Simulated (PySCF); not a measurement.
# One shape, several levels: CH4ClFOSi2 (SMILES F[Si]1(Cl)CO[SiH2]1)

Aim: a comparison of 6 runs (BHLYP/6-31G*, M06-2X/6-31G*, PBE0/6-31G*, TPSS/6-31G*, wB97X/6-31G*, CCSD(T)/6-31G*) of CH4ClFOSi2. 

Program for the calculation: PySCF 2.14.0.

9 further runs of the same task are left out: 4 that didn't finish, 5 set aside as unsound or not needed.

## Step 1: The system as given

CH4ClFOSi2: 10 atoms, total charge 0, spin state singlet. As SMILES, `F[Si]1(Cl)CO[SiH2]1`. The F1–Si2 distance was set to 3.506 Å, away from the relaxed value. At this shape a bond of the SMILES string is far longer than usual.

Bond lengths: Si2–Cl3 2.044 Å, Si2–C4 1.904 Å, C4–O5 1.445 Å, Si2–Si6 2.322 Å, O5–Si6 1.675 Å, C4–H7 1.095 Å, C4–H8 1.093 Å, Si6–H9 1.487 Å, Si6–H10 1.486 Å. Some angles: Cl3–Si2–C4 114.7°, Cl3–Si2–Si6 120.7°, C4–Si2–Si6 73.9°, Si2–C4–O5 98.2°, C4–O5–Si6 110.3°, Si2–Si6–O5 77.4°, Si2–C4–H7 114.2°, Si2–C4–H8 115.5°, O5–C4–H7 110.1°, O5–C4–H8 109.7°.

## Step 2: A single-point energy at BHLYP/6-31G(d) (spherical functions) (run 1)

run.py

```python
from pyscf import gto, dft

mol = gto.M(
    atom=[
    ('F', (-1.482583, -2.877602, 2.867000)),
    ('Si', (0.350000, -0.911700, 0.616200)),
    ('Cl', (2.171000, -1.815200, 0.402300)),
    ('C', (-0.537900, -0.516200, -1.021200)),
    ('O', (-0.487400, 0.925300, -0.939200)),
    ('Si', (0.156800, 1.400700, 0.532300)),
    ('H', (-1.578100, -0.854400, -1.061300)),
    ('H', (-0.026400, -0.852000, -1.926700)),
    ('H', (-0.831200, 2.105800, 1.391800)),
    ('H', (1.349300, 2.271700, 0.369100)),
],
    basis='6-31g*',
    max_memory=1860,
    verbose=3,
)

mf = dft.RKS(mol)
mf.xc = 'bhandhlyp'
mf.conv_tol = 1e-10
mf.grids.level = 5
mf.kernel()
if not mf.converged:
    mf = mf.newton().run(mf.mo_coeff, mf.mo_occ)

e_tot = mf.e_tot
print('E = %.10f Eh' % e_tot)
```

Command:

```
$ OMP_NUM_THREADS=1 python run.py
```

Standard output:

```text
converged SCF energy = -1254.46238438529
E = -1254.4623843853 Eh
```

Run time: 53 s. Hardware: 1 thread of Arm Neoverse V2, shared host; peak memory 0.57 GiB.

## Step 3: The energy at M06-2X/6-31G(d) (spherical functions) (run 2)

calc.py

```python
from pyscf import gto, dft

system = gto.M(
    atom='''
F     -2.801676    -5.437880     5.417845
Si     0.661404    -1.722863     1.164449
Cl     4.102595    -3.430231     0.760237
C     -1.016484    -0.975477    -1.929788
O     -0.921053     1.748564    -1.774831
Si     0.296309     2.646939     1.005901
H     -2.982177    -1.614582    -2.005566
H     -0.049889    -1.610047    -3.640935
H     -1.570740     3.979385     2.630121
H      2.549807     4.292891     0.697498
''',
    basis='6-31g*',
    unit='bohr',
    max_memory=1860,
    verbose=3,
    spin=0,
)

mf = dft.RKS(system, xc='m06-2x')
mf.conv_tol = 1e-10
mf.grids.level = 5
mf.kernel()
if not mf.converged:
    mf = mf.newton().run(mf.mo_coeff, mf.mo_occ)

e_final = mf.e_tot
print(f'total energy: {e_final:.8f} hartree')
```

Command:

```
$ OMP_NUM_THREADS=1 python calc.py
```

Standard output:

```text
converged SCF energy = -1254.40918234103
total energy: -1254.40918234 hartree
```

It took 1.8 min on 1 thread of Arm Neoverse V2, shared host; peak memory 0.57 GiB.

Runs 3 to 5 aren't shown in full; the table further down has their settings and results.

## Step 4: The energy at CCSD(T)/6-31G(d) (spherical functions) (run 6)

run.py

```python
from pyscf import gto, scf, cc

molecule = gto.M(
    atom='''
F     -1.482583    -2.877602     2.867000
Si     0.350000    -0.911700     0.616200
Cl     2.171000    -1.815200     0.402300
C     -0.537900    -0.516200    -1.021200
O     -0.487400     0.925300    -0.939200
Si     0.156800     1.400700     0.532300
H     -1.578100    -0.854400    -1.061300
H     -0.026400    -0.852000    -1.926700
H     -0.831200     2.105800     1.391800
H      1.349300     2.271700     0.369100
''',
    verbose=3,
    basis='6-31g*',
    max_memory=1860,
)

calc0 = scf.RHF(molecule)
calc0.conv_tol = 1e-10
calc0.kernel()
if not calc0.converged:
    calc0 = calc0.newton().run(calc0.mo_coeff, calc0.mo_occ)

mycc = cc.CCSD(calc0, frozen=18)
mycc.kernel()
e_t = mycc.ccsd_t()
energy = mycc.e_tot + e_t
print(f'total energy: {energy:.8f} hartree')
```

Command:

```
$ OMP_NUM_THREADS=1 python run.py
```

Standard output:

```text
converged SCF energy = -1251.63638990687
E(CCSD) = -1252.479365656177  E_corr = -0.8429757493106365
CCSD(T) correction = -0.0701890196261235
total energy: -1252.54955468 hartree
```

Wall time 2.4 min (1 thread of Arm Neoverse V2, shared host); peak memory 0.65 GiB.

## Step 5: Overview of the runs

```csv
run,level,integration grid,frozen core orbitals,energy (Eh),dipole moment (D) of the reference,HOMO energy (eV),LUMO energy (eV),wall time
1,BHLYP/6-31G* (spherical functions),5,–,-1254.462384,8.13,-7.50,-4.03,53 s
2,M06-2X/6-31G* (spherical functions),5,–,-1254.409182,7.98,-7.62,-4.08,1.8 min
3,PBE0/6-31G* (spherical functions),5,–,-1253.966058,7.28,-6.77,-4.65,59 s
4,TPSS/6-31G* (spherical functions),5,–,-1254.693021,6.61,-5.13,-5.06,4.2 min
5,wB97X/6-31G* (spherical functions),5,–,-1254.497515,7.92,-8.50,-2.91,94 s
6,CCSD(T)/6-31G* (spherical functions),–,18,-1252.549555,10.65,-8.76,-2.14,2.4 min
```

## Step 6: What came out

| quantity | value |
| --- | --- |
| run 6: total energy | -1252.54955 Eh |
| run 6: dipole moment (Hartree–Fock density) | 10.65 D |
| run 6: HOMO energy (Hartree–Fock orbitals) | -8.76 eV |
| run 6: LUMO energy (Hartree–Fock orbitals) | -2.14 eV |
| run 6: HOMO–LUMO gap (Hartree–Fock orbitals) | 6.63 eV |
| run 6: correlation energy (18 core orbitals frozen) | -913.2 mEh |
| run 6: (T) correction | -70.19 mEh |
| run 6: T1 diagnostic | 0.071 |

**Reading.** Over runs 1, 2, 3, 4, 5 the dipole moment (its size) runs from 6.61 D (TPSS/6-31G*) to 8.13 D (BHLYP/6-31G*). Over runs 1, 2, 3, 4, 5 the HOMO–LUMO gap runs from 0.06 eV (TPSS/6-31G*) to 5.59 eV (wB97X/6-31G*). Totals of different functionals can't be ranked against each other. In run 6 the T1 diagnostic is large, so a single reference may not serve. In runs 1, 2, 3, 4, 5, 6 a closed-shell determinant meets a far-stretched bond, which it describes badly. All runs together took 12 min, the longest 4.2 min.
